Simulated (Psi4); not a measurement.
# C2H3ClCuN (SMILES CC#[N+][Cu-][Cl]), step by step, part 2 of 2

Psi4 1.11. The steps go on from the part before.

### Step 3. A structure relaxation at PBE0-D4/def2-TZVP (density fitting) (run 2)

Contents of job.py:

```python
import psi4

psi4.set_memory('3300 MB')
psi4.set_num_threads(2)
psi4.set_output_file('c2h3clcun.out', False)

m = psi4.geometry("""
0 1
C     -0.787300    -1.642200     0.068553
C     -0.130505    -0.350713     0.013606
N      0.396770     0.695243    -0.054627
Cu     1.180186     2.323612    -0.117282
Cl     2.087827     4.210653    -0.128410
H     -1.458872    -1.695842     0.949452
H     -0.039147    -2.456815     0.146630
H     -1.392648    -1.802922    -0.846514
symmetry c1
""")

psi4.set_options({
    'basis': 'def2-TZVP',
    'reference': 'rks',
    'scf_type': 'df',
    'geom_maxiter': 80,
    'max_force_g_convergence': 0.0002,
})

energy_value, wavefunction = psi4.optimize('pbe0-d4', return_wfn=True)
print('E =', round(energy_value, 9))
print(m.to_string(dtype='xyz', units='Angstrom'))
```

Launch:

```console
python job.py
```

c2h3clcun.out:

```text
Psi4 1.11 release

gradient() will perform analytic gradient computation.

   => Loading Basis Set <=

    Name: DEF2-TZVP
    Role: ORBITAL
    Keyword: BASIS

   => PBE0-D4(BJ,EEQ)ATM: Empirical Dispersion <=

        a1 =       0.400856
        a2 =       5.029288
       alp =      16.000000
        s6 =       1.000000
        s8 =       1.200655
        s9 =       1.000000
        ga =       3.000000
        gc =       2.000000
        wf =       6.000000

         ---------------------------------------------------------
                                   SCF
                              RKS Reference
                        2 Threads,   3147 MiB Core
         ---------------------------------------------------------

  ==> Geometry <==

    Molecular point group: c1
    Full point group: C1

    Geometry (in Angstrom), charge = 0, multiplicity = 1:

       Center              X                  Y                   Z               Mass
    ------------   -----------------  -----------------  -----------------  -----------------
         C           -1.787167544433    -3.609333888280     0.150599978870    12.000000000000
         C           -1.130372544433    -2.317846888280     0.095652978870    12.000000000000
         N           -0.603097544433    -1.271890888280     0.027419978870    14.003074004430
[... 4 lines of this table left out ...]
         H           -2.392515544433    -3.770055888280    -0.764467021130     1.007825032230

  Running in c1 symmetry.

  Rotational constants: A =      5.00945  B =      0.02854  C =      0.02853 [cm^-1]
  Rotational constants: A = 150179.40490  B =    855.55407  C =    855.42909 [MHz]
  Nuclear repulsion =  341.951952983740227

  Charge       = 0
  Multiplicity = 1
  Electrons    = 68
  Nalpha       = 34
  Nbeta        = 34

  ==> Algorithm <==

  SCF Algorithm Type is DF.
  DIIS enabled.
  MOM disabled.
  Fractional occupation disabled.
  Guess Type is SAD.
  Energy threshold   = 1.00e-08
  Density threshold  = 1.00e-08
  Integral threshold = 1.00e-12

  ==> Primary Basis <==

  Basis Set: DEF2-TZVP
    Blend: DEF2-TZVP
    Number of shells: 73
    Number of basis functions: 193
    Number of Cartesian functions: 220
    Spherical Harmonics?: true
    Max angular momentum: 3

  ==> DFT Potential <==

   => LibXC <=

    Version 7.1.2

   => Composite Functional: PBE0-D4BJEEQATM <=

    PBE0-d4bjeeqatm Hyb-GGA Exchange-Correlation Functional

    Deriv               =              1
    GGA                 =           TRUE
    Meta                =          FALSE

    Exchange Hybrid     =           TRUE
    MP2 Hybrid          =          FALSE

   => Exchange Functionals <=

    0.7500   Perdew, Burke & Ernzerhof

   => Exact (HF) Exchange <=

    0.2500               HF

   => Correlation Functionals <=

    1.0000   Perdew, Burke & Ernzerhof

   => LibXC Density Thresholds  <==

    XC_HYB_GGA_XC_PBEH:  1.00E-15

   => Molecular Quadrature <=

    Radial Scheme          =       TREUTLER
    Pruning Scheme         =           NONE
    Nuclear Scheme         =       TREUTLER

    Blocking Scheme        =         OCTREE
    BS radius alpha        =              1
    Pruning alpha          =              1
    Radial Points          =             75
    Spherical Points       =            302
    Total Points           =         173309
    Total Blocks           =           1384
    Max Points             =            256
    Max Functions          =            170
    Weights Tolerance      =       1.00E-15

   => Loading Basis Set <=

    Name: (DEF2-TZVP AUX)
    Role: JKFIT
    Keyword: DF_BASIS_SCF

  ==> Integral Setup <==

  DFHelper Memory: AOs need 0.174 GiB; user supplied 1.716 GiB.
  SCF_SUBTYPE=INCORE selected. In-core MEM_DF algorithm will be used.
  Using in-core AOs.

  ==> MemDFJK: Density-Fitted J/K Matrices <==

    J tasked:                   Yes
    K tasked:                   Yes
    wK tasked:                   No
    Memory [MiB]:              1756
    Algorithm:                 Core
    Schwarz Cutoff:           1E-12
    Mask sparsity (%):      15.0017
    Fitting Condition:        1E-10

   => Auxiliary Basis Set <=

  Basis Set: (DEF2-TZVP AUX)
    Blend: DEF2-UNIVERSAL-JKFIT
    Number of shells: 189
    Number of basis functions: 673
    Number of Cartesian functions: 863
    Spherical Harmonics?: true
    Max angular momentum: 6

  Cached 100.0% of DFT collocation blocks in 0.589 [GiB].

  Minimum eigenvalue in the overlap matrix is 1.2783574492E-04.
  Reciprocal condition number of the overlap matrix is 1.7536980032E-05.
    Using symmetric orthogonalization.

  ==> Pre-Iterations <==

  SCF Guess: Superposition of Atomic Densities via on-the-fly atomic UHF (no occupation information).

   -------------------------
    Irrep   Nso     Nmo
   -------------------------
     A        193     193
   -------------------------
    Total     193     193
   -------------------------

  ==> Iterations <==

                           Total Energy        Delta E     RMS |[F,P]|

   @DF-RKS iter SAD: -2230.31312704489574   -2.23031e+03   0.00000e+00
   @DF-RKS iter   1: -2229.60452499032181    7.08602e-01   2.25934e-02 DIIS/ADIIS
   @DF-RKS iter   2: -2182.93217984174908    4.66723e+01   4.86173e-02 DIIS/ADIIS
   @DF-RKS iter   3: -2228.66309146916910   -4.57309e+01   1.05964e-02 DIIS/ADIIS
   @DF-RKS iter   4: -2173.07783275170732    5.55853e+01   5.13043e-02 DIIS/ADIIS
   @DF-RKS iter   5: -2228.48603439052295   -5.54082e+01   2.23412e-02 DIIS/ADIIS
   @DF-RKS iter   6: -2232.65051717122788   -4.16448e+00   4.41041e-03 DIIS/ADIIS
   @DF-RKS iter   7: -2232.94514226400634   -2.94625e-01   3.34944e-03 DIIS/ADIIS
   @DF-RKS iter   8: -2233.05659325438910   -1.11451e-01   1.21169e-03 DIIS/ADIIS
   @DF-RKS iter   9: -2233.07715620045747   -2.05629e-02   3.94351e-04 DIIS/ADIIS
   @DF-RKS iter  10: -2233.07944833432066   -2.29213e-03   5.53453e-05 DIIS
   @DF-RKS iter  11: -2233.07950271085156   -5.43765e-05   2.59849e-05 DIIS
   @DF-RKS iter  12: -2233.07951170238903   -8.99154e-06   7.73842e-06 DIIS
   @DF-RKS iter  13: -2233.07951259636093   -8.93972e-07   1.97156e-06 DIIS
   @DF-RKS iter  14: -2233.07951267294584   -7.65849e-08   6.01724e-07 DIIS
   @DF-RKS iter  15: -2233.07951268023089   -7.28505e-09   2.22247e-07 DIIS
   @DF-RKS iter  16: -2233.07951268087663   -6.45741e-10   7.21625e-08 DIIS
   @DF-RKS iter  17: -2233.07951268091210   -3.54703e-11   2.72004e-08 DIIS
   @DF-RKS iter  18: -2233.07951268092393   -1.18234e-11   5.40603e-09 DIIS
  Energy and wave function converged.
[... 26 lines left out ...]
    Final Occupation by Irrep:
[... 5 lines left out ...]
  @DF-RKS Final Energy: -2233.07951268092393
[... 3 lines left out ...]
    Nuclear Repulsion Energy =            341.9519529837402274
    One-Electron Energy =               -3783.5423088586976519
    Two-Electron Energy =                1294.4747027556040848
    DFT Exchange-Correlation Energy =     -85.9589541340264134
    Empirical Dispersion Energy =          -0.0049054275446008
    VV10 Nonlocal Energy =                  0.0000000000000000
    Total Energy =                      -2233.0795126809243811
[... 14 lines left out ...]
 Dipole X            :          5.4139886           -7.3560368           -1.9420482
 Dipole Y            :         10.8762874          -14.8260568           -3.9497694
 Dipole Z            :         -0.5491527            0.6711921            0.1220394
[... 73 lines left out ...]
    Weights Tolerance      =       1.00E-15
[... 74 lines left out ...]
    Weights Tolerance      =       1.00E-15
[... 19 lines left out ...]
                           Total Energy        Delta E     RMS |[F,P]|
[... 1 line left out ...]
   @DF-RKS iter   0: -2233.08223491240960   -2.23308e+03   6.52761e-06
   @DF-RKS iter   1: -2233.08188505748649    3.49855e-04   1.33679e-06 DIIS
   @DF-RKS iter   2: -2233.08188496162302    9.58635e-08   2.87976e-06 DIIS
   @DF-RKS iter   3: -2233.08188509162801   -1.30005e-07   3.53184e-07 DIIS
   @DF-RKS iter   4: -2233.08188509234742   -7.19410e-10   3.39894e-07 DIIS
   @DF-RKS iter   5: -2233.08188509307047   -7.23048e-10   8.95008e-08 DIIS
   @DF-RKS iter   6: -2233.08188509314232   -7.18501e-11   8.84672e-09 DIIS
  Energy and wave function converged.
[... 18 lines left out ...]
    Virtual:

      35A     -0.031768    36A     -0.031563    37A     -0.005449
      38A      0.033581    39A      0.080808    40A      0.081038
      41A      0.095773    42A      0.119952    43A      0.132613
[... 49 lines of this table left out ...]
     191A     23.478298   192A     25.109363   193A     32.488506

    Final Occupation by Irrep:
              A
    DOCC [    34 ]
    NA   [    34 ]
    NB   [    34 ]

  @DF-RKS Final Energy: -2233.08188509314232

   => Energetics <=

    Nuclear Repulsion Energy =            342.7389495778041351
    One-Electron Energy =               -3785.1835053453714863
    Two-Electron Energy =                1295.3648513340131103
    DFT Exchange-Correlation Energy =     -85.9972666552721279
    Empirical Dispersion Energy =          -0.0049140043161371
    VV10 Nonlocal Energy =                  0.0000000000000000
    Total Energy =                      -2233.0818850931423185

Computation Completed

Properties will be evaluated at   0.000000,   0.000000,   0.000000 [a0]

Properties computed using the SCF density matrix

 Multipole Moments:

 ------------------------------------------------------------------------------------
     Multipole            Electronic (a.u.)      Nuclear  (a.u.)        Total (a.u.)
 ------------------------------------------------------------------------------------

 L = 1.  Multiply by 2.5417464519 to convert [e a0] to [Debye]
 Dipole X            :          5.5167560           -7.4259938           -1.9092378
 Dipole Y            :         10.7452715          -14.7162399           -3.9709683
 Dipole Z            :         -0.3931342            0.5504192            0.1572850
 Magnitude           :                                                    4.4089133

 ------------------------------------------------------------------------------------

	total time  =          5 seconds =       0.08 minutes

         ------------------------------------------------------------
                                   SCF GRAD
         ------------------------------------------------------------

  ==> Geometry <==

    Molecular point group: c1
    Full point group: C1

    Geometry (in Angstrom), charge = 0, multiplicity = 1:

       Center              X                  Y                   Z               Mass
    ------------   -----------------  -----------------  -----------------  -----------------
         C           -1.797442852192    -3.589233221333     0.138071282899    12.000000000000
         C           -1.109464492668    -2.322923146095     0.104055481477    12.000000000000
         N           -0.557943230990    -1.318361321952     0.066772312269    14.003074004430
[... 4 lines of this table left out ...]
         H           -2.279268471689    -3.767738572968    -0.824815781378     1.007825032230

  Nuclear repulsion =  342.738949577804135

   => Molecular Quadrature <=

    Radial Scheme          =       TREUTLER
    Pruning Scheme         =           NONE
    Nuclear Scheme         =       TREUTLER

    Blocking Scheme        =         OCTREE
    BS radius alpha        =              1
    Pruning alpha          =              1
    Radial Points          =             75
    Spherical Points       =            302
    Total Points           =         173218
    Total Blocks           =           1373
    Max Points             =            256
    Max Functions          =            174
    Weights Tolerance      =       1.00E-15

  -Total Gradient:
     Atom            X                  Y                   Z
    ------   -----------------  -----------------  -----------------
       1       -0.000810746796     0.001012842017     0.001045433859
       2       -0.001185408849    -0.001443741896     0.000011755945
       3        0.001644136666     0.000040172211     0.000043826583
[... 4 lines of this table left out ...]
       8        0.000368909036     0.000083829144    -0.000123250110

	total time  =          5 seconds =       0.08 minutes

    			-----------------------------------------

    			 OPTKING 3.0: for geometry optimizations

    			        with contributions from

    			-----------------------------------------

	                            ===> Fragment 1 <==

	 Z (Atomic Numbers)          Masses                          Geom
	       6.000000            12.000000         -3.39667472 -6.78266779  0.26091691
	       6.000000            12.000000         -2.09658404 -4.38968856  0.19663636
	       7.000000            14.003074         -1.05435990 -2.49134183  0.12618138
[... 4 lines of this table left out ...]
	       1.000000             1.007825         -4.30719318 -7.11999402 -1.55867593

	 - Coordinate -           - BOHR/RAD -       - ANG/DEG -
	 R(1,2)           =         2.724099           1.441531
	 R(1,6)           =         2.060725           1.090489
	 R(1,7)           =         2.062746           1.091558
[... 19 lines of this table left out ...]
	 D(1,2,4,5)       =         0.318908          18.272075

	        --- Internal Coordinate Step in ANG or DEG, aJ/ANG or AJ/DEG ---
	-------------------------------------------------------------------------------
	           Coordinate      Previous         Force          Change          New
	           ----------      --------        ------          ------        ------
	               R(1,2)       1.44153        0.00731       -0.00002       1.44151
	               R(1,6)       1.09049        0.00222       -0.00004       1.09045
	               R(1,7)       1.09156       -0.00066       -0.00003       1.09153
[... 19 lines of this table left out ...]
	           D(1,2,4,5)      18.27207       -0.00000       -0.00098      18.27109
	-------------------------------------------------------------------------------

	                                 ==> Convergence Check <==

	Measures of convergence in internal coordinates in au.

	Criteria marked as inactive (o), active & met (*), and active & unmet ( ).

	----------------------------------------------------------------------------------------------
	   Step    Total Energy     Delta E     Max Force     RMS Force      Max Disp      RMS Disp
	----------------------------------------------------------------------------------------------
	  Convergence Criteria              o    2.00e-04 *             o             o             o
	----------------------------------------------------------------------------------------------
	    73   -2233.08188509    1.02e-06 o    2.16e-03      6.18e-04 o    9.64e-04 o    2.09e-04 o  ~
	----------------------------------------------------------------------------------------------

Next Geometry in Ang
	Fragment 1 (Ang)

	    C  -1.7973888916  -3.5892698981   0.1380993270
	    C  -1.1102459606  -2.3225442087   0.1036617581
	    N  -0.5585083883  -1.3181306390   0.0665092571
[... 4 lines of this table left out ...]
	    H  -2.2804880016  -3.7677023822  -0.8241975053

    Structure for next step:
    Molecular point group: c1
    Full point group: C1

    Geometry (in Angstrom), charge = 0, multiplicity = 1:

    C           -1.797407119543    -3.589269201796     0.138101991783
    C           -1.110264188539    -2.322543512320     0.103664422826
    N           -0.558526616215    -1.318129942642     0.066511921828
[... 4 lines of this table left out ...]
    H           -2.280506229586    -3.767701685880    -0.824194840581

PsiException: Could not converge geometry optimization in 80 iterations.

[set-up sections that repeat, and orbital energies of the middle runs, are left out above]
```

The script printed:

```text
Interior angle of 179.1 for bend B([0, 1, 3]) can't work in good torsion
Interior angle of 179.1 for bend B((3, 2, 0)) can't work in good torsion
Interior angle of   0.5 for bend B([0, 3, 2]) can't work in good torsion
Interior angle of   0.5 for bend B([0, 3, 2]) can't work in good torsion
Interior angle of   0.5 for bend B([0, 3, 2]) can't work in good torsion
Interior angle of 179.5 for bend B([0, 1, 3]) can't work in good torsion
Interior angle of 179.1 for bend B([1, 3, 4]) can't work in good torsion
psi4.driver.p4util.exceptions.OptimizationConvergenceError: Could not converge geometry optimization in 80 iterations.
```

Run time: 13 min. Hardware: 2 threads of Intel Xeon Platinum 8259CL at 2.50GHz (Skylake/Cascade Lake), shared host; peak memory 1.2 GiB.

The iterations ended before the threshold was met.

### Step 4. What came out

What follows sums up all 2 parts.

```
                                       quantity                      value
run 1, PBE-D4/def2-SVP: total energy at the end             -2232.48518 Eh
          run 1, PBE-D4/def2-SVP: dipole moment                     9.61 D
            run 1, PBE-D4/def2-SVP: HOMO energy                   -4.96 eV
            run 1, PBE-D4/def2-SVP: LUMO energy                   -1.78 eV
          run 1, PBE-D4/def2-SVP: HOMO–LUMO gap                    3.19 eV
      run 1, PBE-D4/def2-SVP: dispersion energy              -15.17 kJ/mol
                       run 2, PBE0-D4/def2-TZVP  no result (not converged)
```

**Reading.** The optimisation (run 1, PBE-D4/def2-SVP) took 7 steps and changed the energy by -0.489 eV. 1 of the 2 runs did not end normally.
